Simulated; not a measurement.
# CH₃BO₃: two torsions

A grid of calculations on CH3BO3, SMILES O=CB(O)O, to see where the energy is lowest and how it rises around there.

Method: RKS r2SCAN-D4/def2-SVP; program: unnamed code.

## 1. The starting structure

8 atoms, charge 0, spin multiplicity 1.

Atoms are counted from 1 here; the program's logs count them from 0.

Bond lengths: O1–C2 1.229 Å, C2–B3 1.615 Å, C2–H6 1.133 Å, B3–O4 1.361 Å, B3–O5 1.362 Å, O4–H7 0.976 Å, O5–H8 0.986 Å. Angles: O1–C2–B3 117.7°, O1–C2–H6 119.8°, B3–C2–H6 122.6°, C2–B3–O4 120.9°, C2–B3–O5 115.2°, O4–B3–O5 123.8°, B3–O4–H7 111.9°, B3–O5–H8 106.2°.

Coordinates:

```xyz
8

O    -0.77168    0.44008    1.80104
C     0.12064    0.68135    0.99100
B     0.12081   -0.14991   -0.39346
O     1.07851    0.06250   -1.33694
O    -0.88899   -1.05310   -0.52850
H     0.90309    1.46426    1.23222
H     0.95387   -0.50920   -2.11835
H    -1.42403   -0.99307    0.29718
```

This geometry comes from a loose relaxation at PBE in a small basis, which is not shown.

## 2. The minimum at this level

File input.yaml:

```yaml
crystal:
  periodic: [false, false, false]
  atoms:
    - { symbol: O, position_ang: [-0.771679, 0.440084, 1.80104] }
    - { symbol: C, position_ang: [0.120637, 0.681352, 0.990998] }
    - { symbol: B, position_ang: [0.120809, -0.149915, -0.393459] }
    - { symbol: O, position_ang: [1.078507, 0.062498, -1.33694] }
    - { symbol: O, position_ang: [-0.888991, -1.053105, -0.528495] }
    - { symbol: H, position_ang: [0.903086, 1.464256, 1.232221] }
    - { symbol: H, position_ang: [0.953866, -0.509202, -2.118345] }
    - { symbol: H, position_ang: [-1.424034, -0.993069, 0.297178] }
basis:
  gaussian: { orbitals: def2-SVP }
hamiltonian:
  xc: r2scan
  dispersion: d4
output:
  forces: true
relax:
  f_tol: 0.003
  max_steps: 120
```

Started as:

```sh
$ dft run input.yaml --threads 1 --pin off --max-ram 2560MiB --backend cpu --events-out ev --progress --plain --runs-dir out
```

Output, cut to the lines that bear on the results:

```text
Warning: RAYON_NUM_THREADS=1 ignored (pool sized by the plan → 1); use --threads N
[...]
Functional definition: r2SCAN
[...]
915 factors; their error is unknown
[...]
mean field -7895.48472499 eV, -290.1537118916 hartree, gradient 3.9e-6 eV, S^2 0.000000; 0 other end points of the search recorded, 0 dependent functions left out
[...]
reference -7895.48473266 eV, -290.1537121734 hartree; 19, 19 occupied and 66, 66 virtual orbitals, 915 factors
relax step   1: F+E_penalty+E_count = -7895.51475870 eV  Δ(F+E_penalty+E_count) = +0.000e0 eV  max|allowed force component| = 5.142e-1 eV/Å  Δτ_max = 0.0000 Å  (28 SCF iters, accepted)
[...]
relax step   6: F+E_penalty+E_count = -7895.52782311 eV  Δ(F+E_penalty+E_count) = -5.036e-6 eV  max|allowed force component| = 3.517e-3 eV/Å  Δτ_max = 0.0011 Å  (24 SCF iters, accepted)
[...]
relax step   7: F+E_penalty+E_count = -7895.52782406 eV  Δ(F+E_penalty+E_count) = -9.533e-7 eV  max|allowed force component| = 2.199e-3 eV/Å  Δτ_max = 0.0006 Å  (23 SCF iters, accepted)
915 factors; their error is unknown
[...]
mean field -7895.49776523 eV, -290.1541911116 hartree, gradient 7.0e-6 eV, S^2 0.000000; 1 other end points of the search recorded, 0 dependent functions left out
[...]
reference -7895.49777288 eV, -290.1541913927 hartree; 19, 19 occupied and 66, 66 virtual orbitals, 915 factors
Total energy: -7895.52783171 eV, -290.1552960343 hartree
Atom 0 at    -0.756377     0.457046     1.804566 Å, force    -0.000143    -0.000504     0.001915 eV/Å
Atom 1 at     0.124249     0.683779     0.990637 Å, force    -0.001388     0.000959    -0.002199 eV/Å
Atom 2 at     0.116337    -0.149868    -0.385780 Å, force    -0.000550     0.000463     0.001045 eV/Å
Atom 3 at     1.068047     0.062207    -1.323577 Å, force     0.001294    -0.000069    -0.000734 eV/Å
Atom 4 at    -0.883592    -1.050759    -0.529977 Å, force    -0.000273    -0.000391    -0.000824 eV/Å
Atom 5 at     0.907810     1.458552     1.218392 Å, force     0.000944     0.000091     0.000853 eV/Å
Atom 6 at     0.951250    -0.500290    -2.102295 Å, force     0.000089    -0.000401    -0.000509 eV/Å
Atom 7 at    -1.435523    -1.017768     0.272233 Å, force     0.000027    -0.000149     0.000453 eV/Å
Dipole moment:     0.110076    -0.093980    -0.305242 e Å
```

It took 30 s on 1 thread of Intel Xeon Platinum 8259CL at 2.50GHz (Skylake/Cascade Lake), shared host; peak memory 0.15 GiB.

Step by step:

| step | energy from step 1 (eV) | largest force component (eV/Å) |
| --- | --- | --- |
| 1 | 0.0000 | 0.5142 |
| 2 | -0.0110 | 0.1750 |
| 3 | -0.0125 | 0.0358 |
| 4 | -0.0129 | 0.0237 |
| 5 | -0.0131 | 0.0092 |
| 6 | -0.0131 | 0.0035 |
| 7 | -0.0131 | 0.0022 |

Bond lengths before and after, largest changes first:

| bond | before (Å) | after (Å) | change (Å) |
| --- | --- | --- | --- |
| O5–H8 | 0.986 | 0.974 | -0.011 |
| O1–C2 | 1.229 | 1.220 | -0.009 |
| O4–H7 | 0.976 | 0.968 | -0.008 |
| B3–O4 | 1.361 | 1.353 | -0.008 |
| B3–O5 | 1.362 | 1.354 | -0.008 |
| C2–H6 | 1.133 | 1.125 | -0.008 |
| C2–B3 | 1.615 | 1.609 | -0.006 |

## 3. Setting up the map

- dihedral C2–B3–O5–H8: 18 values from −180 to 160 °, periodic
- dihedral C2–B3–O4–H7: 18 values from −180 to 160 °, periodic

Nothing else is relaxed (all other coordinates rigid). Energies count from the relaxed molecule at the same level.

Of the runs on the grid, 3 are shown in the steps below; the others differ only in the two coordinates.

## 4. Point dihedral C2–B3–O5–H8 = −20°, dihedral C2–B3–O4–H7 = −120°

File input.yaml:

```yaml
crystal:
  periodic: [false, false, false]
  atoms:
    - { symbol: O, position_ang: [-0.756377, 0.457046, 1.804566] }
    - { symbol: C, position_ang: [0.124249, 0.683779, 0.990637] }
    - { symbol: B, position_ang: [0.116337, -0.149868, -0.38578] }
    - { symbol: O, position_ang: [1.068047, 0.062207, -1.323577] }
    - { symbol: O, position_ang: [-0.883592, -1.050759, -0.529977] }
    - { symbol: H, position_ang: [0.90781, 1.458552, 1.218392] }
    - { symbol: H, position_ang: [0.696165, 0.353998, -2.167975] }
    - { symbol: H, position_ang: [-1.234068, -1.254764, 0.355916] }
basis:
  gaussian: { orbitals: def2-SVP }
hamiltonian:
  xc: r2scan
  dispersion: d4
output:
  forces: true
```

Started as:

```sh
$ dft run input.yaml --threads 1 --pin off --max-ram 2560MiB --backend cpu --events-out ev --progress --plain --runs-dir out
```

Output, cut to the lines that bear on the results:

```text
Warning: RAYON_NUM_THREADS=1 ignored (pool sized by the plan → 1); use --threads N
[...]
[... 1 set-up line as earlier in the session ...]
[...]
915 factors; their error is unknown
[...]
mean field -7895.02984728 eV, -290.1369954440 hartree, gradient 3.8e-5 eV, S^2 0.000000; 0 other end points of the search recorded, 0 dependent functions left out
[...]
reference -7895.02985505 eV, -290.1369957298 hartree; 19, 19 occupied and 66, 66 virtual orbitals, 915 factors
Total energy: -7895.05997700 eV, -290.1381026908 hartree
Atom 0 at    -0.756377     0.457046     1.804566 Å, force     0.008910     0.075303     0.099471 eV/Å
Atom 1 at     0.124249     0.683779     0.990637 Å, force     0.048860    -0.400993     0.373948 eV/Å
Atom 2 at     0.116337    -0.149868    -0.385780 Å, force    -0.106655    -0.251408     0.296911 eV/Å
Atom 3 at     1.068047     0.062207    -1.323577 Å, force    -0.066461     0.880206    -0.505405 eV/Å
Atom 4 at    -0.883592    -1.050759    -0.529977 Å, force     0.301603    -0.266835     0.111991 eV/Å
Atom 5 at     0.907810     1.458552     1.218392 Å, force    -0.021038     0.077935    -0.060775 eV/Å
Atom 6 at     0.696165     0.353998    -2.167975 Å, force     0.233090    -0.501237    -0.176644 eV/Å
Atom 7 at    -1.234068    -1.254764     0.355916 Å, force    -0.398309     0.387030    -0.139498 eV/Å
Dipole moment:     0.052556     0.117992    -0.294747 e Å
```

Run time: 3.8 s. Hardware: 1 thread of Intel Xeon Platinum 8259CL at 2.50GHz (Skylake/Cascade Lake), shared host; peak memory 0.14 GiB.

On the map this point reads 0.47 eV.

## 5. Grid point dihedral C2–B3–O5–H8 = −100°, dihedral C2–B3–O4–H7 = 140°

input.yaml, as its differences from that of step 4:

```diff
@@ -9,4 +9,4 @@
     - { symbol: H, position_ang: [0.90781, 1.458552, 1.218392] }
-    - { symbol: H, position_ang: [0.696165, 0.353998, -2.167975] }
-    - { symbol: H, position_ang: [-1.234068, -1.254764, 0.355916] }
+    - { symbol: H, position_ang: [1.368834, -0.759359, -1.737102] }
+    - { symbol: H, position_ang: [-0.52572, -1.932591, -0.321276] }
 basis:
```

Started as:

```sh
$ dft run input.yaml --threads 1 --pin off --max-ram 2560MiB --backend cpu --events-out ev --progress --plain --runs-dir out
```

Output, cut to the lines that bear on the results:

```text
Warning: RAYON_NUM_THREADS=1 ignored (pool sized by the plan → 1); use --threads N
[...]
[... 1 set-up line as earlier in the session ...]
[...]
915 factors; their error is unknown
[...]
mean field -7894.51378403 eV, -290.1180304693 hartree, gradient 7.8e-6 eV, S^2 0.000000; 0 other end points of the search recorded, 0 dependent functions left out
[...]
reference -7894.51379173 eV, -290.1180307523 hartree; 19, 19 occupied and 66, 66 virtual orbitals, 915 factors
Total energy: -7894.54386584 eV, -290.1191359557 hartree
Atom 0 at    -0.756377     0.457046     1.804566 Å, force     0.414964     0.132995     0.027570 eV/Å
Atom 1 at     0.124249     0.683779     0.990637 Å, force    -0.668458     0.310720     0.048344 eV/Å
Atom 2 at     0.116337    -0.149868    -0.385780 Å, force    -0.056967     0.677264     0.093580 eV/Å
Atom 3 at     1.068047     0.062207    -1.323577 Å, force     0.996996    -0.100903     0.451417 eV/Å
Atom 4 at    -0.883592    -1.050759    -0.529977 Å, force     0.181287    -1.312106     0.150302 eV/Å
Atom 5 at     0.907810     1.458552     1.218392 Å, force     0.132162     0.004247     0.000444 eV/Å
Atom 6 at     1.368834    -0.759359    -1.737102 Å, force    -0.359243     0.208775    -0.563508 eV/Å
Atom 7 at    -0.525720    -1.932591    -0.321276 Å, force    -0.640741     0.079008    -0.208148 eV/Å
Dipole moment:     0.539569    -0.511032    -0.377926 e Å
```

It took 5.8 s on 1 thread of Intel Xeon Platinum 8259CL at 2.50GHz (Skylake/Cascade Lake), shared host; peak memory 0.14 GiB.

Energy on the map's scale: 0.98 eV.

## 6. The run at dihedral C2–B3–O5–H8 = 0°, dihedral C2–B3–O4–H7 = −180°

input.yaml, as its differences from that of step 5:

```diff
@@ -9,4 +9,4 @@
     - { symbol: H, position_ang: [0.90781, 1.458552, 1.218392] }
-    - { symbol: H, position_ang: [1.368834, -0.759359, -1.737102] }
-    - { symbol: H, position_ang: [-0.52572, -1.932591, -0.321276] }
+    - { symbol: H, position_ang: [0.951528, -0.500631, -2.102091] }
+    - { symbol: H, position_ang: [-1.435399, -1.01792, 0.272324] }
 basis:
```

Started as:

```sh
$ dft run input.yaml --threads 1 --pin off --max-ram 2560MiB --backend cpu --events-out ev --progress --plain --runs-dir out
```

Output, cut to the lines that bear on the results:

```text
Warning: RAYON_NUM_THREADS=1 ignored (pool sized by the plan → 1); use --threads N
[...]
[... 1 set-up line as earlier in the session ...]
[...]
915 factors; their error is unknown
[...]
mean field -7895.49776170 eV, -290.1541909818 hartree, gradient 8.5e-6 eV, S^2 0.000000; 0 other end points of the search recorded, 0 dependent functions left out
[...]
reference -7895.49776935 eV, -290.1541912628 hartree; 19, 19 occupied and 66, 66 virtual orbitals, 915 factors
Total energy: -7895.52782818 eV, -290.1552959045 hartree
Atom 0 at    -0.756377     0.457046     1.804566 Å, force    -0.000198    -0.000695     0.002029 eV/Å
Atom 1 at     0.124249     0.683779     0.990637 Å, force    -0.001349     0.001267    -0.002379 eV/Å
Atom 2 at     0.116337    -0.149868    -0.385780 Å, force    -0.000706     0.000659     0.001011 eV/Å
Atom 3 at     1.068047     0.062207    -1.323577 Å, force     0.001760    -0.000507    -0.000535 eV/Å
Atom 4 at    -0.883592    -1.050759    -0.529977 Å, force    -0.000022    -0.000815    -0.000525 eV/Å
Atom 5 at     0.907810     1.458552     1.218392 Å, force     0.000948     0.000074     0.000855 eV/Å
Atom 6 at     0.951528    -0.500631    -2.102091 Å, force    -0.000243    -0.000024    -0.000726 eV/Å
Atom 7 at    -1.435399    -1.017920     0.272324 Å, force    -0.000189     0.000042     0.000272 eV/Å
Dipole moment:     0.110212    -0.094147    -0.305143 e Å
```

Run time: 4 s. Hardware: 1 thread of Intel Xeon Platinum 8259CL at 2.50GHz (Skylake/Cascade Lake), shared host; peak memory 0.14 GiB.

On the map this point reads 0.00 eV.

## 7. The map

320 points were computed, 4 more follow by symmetry. Energies in eV, from the relaxed molecule at the same level; the table lists every other line.

```
dihedral C2–B3–O4–H7 (°) ↓, dihedral C2–B3–O5–H8 (°) →  −180  −140  −100   −60   −20    20    60   100   140
                                                   140  0.55  0.77  0.98  0.74  0.28  0.29  0.75  0.92  0.68
                                                   100  0.73  1.00  1.33  1.12  0.60  0.59  1.08  1.27  0.94
                                                    60  0.60  0.83  1.20  1.05  0.55  0.50  0.96  1.16  0.85
                                                    20  0.34  0.53  0.83  0.70  0.29  0.26  0.66  0.83  0.55
                                                   −20  0.34  0.55  0.83  0.66  0.26  0.29  0.70  0.83  0.53
                                                   −60  0.60  0.85  1.16  0.96  0.51  0.55  1.05  1.20  0.83
                                                  −100  0.73  0.94  1.27  1.08  0.59  0.60  1.12  1.33  1.00
                                                  −140  0.55  0.68  0.92  0.75  0.29  0.28  0.74  0.98  0.77
                                                  −180  0.42  0.55  0.72  0.51  0.08  0.08  0.51  0.72  0.55
```

On the same grid, dipole moment (D):

| dihedral C2–B3–O4–H7 (°) ↓, dihedral C2–B3–O5–H8 (°) → | −180 | −140 | −100 | −60 | −20 | 20 | 60 | 100 | 140 |
| --- | --- | --- | --- | --- | --- | --- | --- | --- | --- |
| 140 | 4.45 | 4.43 | 4.00 | 3.13 | 2.09 | 1.58 | 2.22 | 3.25 | 4.06 |
| 100 | 4.16 | 4.30 | 4.00 | 3.24 | 2.29 | 1.58 | 1.77 | 2.70 | 3.59 |
| 60 | 3.84 | 4.02 | 3.80 | 3.16 | 2.41 | 1.86 | 1.91 | 2.63 | 3.33 |
| 20 | 3.65 | 3.68 | 3.44 | 2.90 | 2.43 | 2.23 | 2.44 | 2.99 | 3.41 |
| −20 | 3.65 | 3.41 | 2.99 | 2.44 | 2.23 | 2.43 | 2.90 | 3.44 | 3.68 |
| −60 | 3.84 | 3.33 | 2.63 | 1.91 | 1.86 | 2.41 | 3.16 | 3.80 | 4.01 |
| −100 | 4.16 | 3.59 | 2.70 | 1.77 | 1.58 | 2.28 | 3.24 | 4.00 | 4.30 |
| −140 | 4.45 | 4.06 | 3.25 | 2.22 | 1.58 | 2.09 | 3.13 | 4.00 | 4.43 |
| −180 | 4.53 | 4.35 | 3.75 | 2.76 | 1.80 | 1.80 | 2.76 | 3.74 | 4.35 |

Energy (eV) at eleven even steps along the easiest path on the interpolated surface, from its minimum near dihedral C2–B3–O5–H8 = 0°, dihedral C2–B3–O4–H7 = −180°: 0.00, 0.03, 0.16, 0.28, 0.44, 0.52, 0.50, 0.40, 0.30, 0.19, 0.15.

## 8. Results

| quantity | value |
| --- | --- |
| lowest point | dihedral C2–B3–O5–H8 = 0°, dihedral C2–B3–O4–H7 = −180°, 0.00 eV |
| highest computed point | dihedral C2–B3–O5–H8 = −100°, dihedral C2–B3–O4–H7 = 80°, 1.33 eV above the lowest |
| dipole moment (D) | 1.52 at dihedral C2–B3–O5–H8 = −40°, dihedral C2–B3–O4–H7 = −100° to 4.53 at dihedral C2–B3–O5–H8 = −180°, dihedral C2–B3–O4–H7 = −180°; 1.62 at the lowest point |
| time for the whole task | 26 min on 1 thread, shared host |

In words: The lowest computed point is at dihedral C2–B3–O5–H8 = 0°, dihedral C2–B3–O4–H7 = −180°, 0.00 eV from the relaxed molecule at the same level. There are further wells near dihedral C2–B3–O5–H8 = 0°, dihedral C2–B3–O4–H7 = 0° (0.15 eV above the lowest at that grid point); dihedral C2–B3–O5–H8 = −180°, dihedral C2–B3–O4–H7 = 0° (0.29 eV above the lowest at that grid point); dihedral C2–B3–O5–H8 = −180°, dihedral C2–B3–O4–H7 = −180° (0.42 eV above the lowest at that grid point). The highest computed point, dihedral C2–B3–O5–H8 = −100°, dihedral C2–B3–O4–H7 = 80°, lies 1.33 eV above the lowest. On the interpolated surface the easiest way out of the lowest well to the well at dihedral C2–B3–O5–H8 = 0°, dihedral C2–B3–O4–H7 = 0° passes a barrier of about 0.52 eV. Round the minimum the two coordinates are nearly uncoupled.
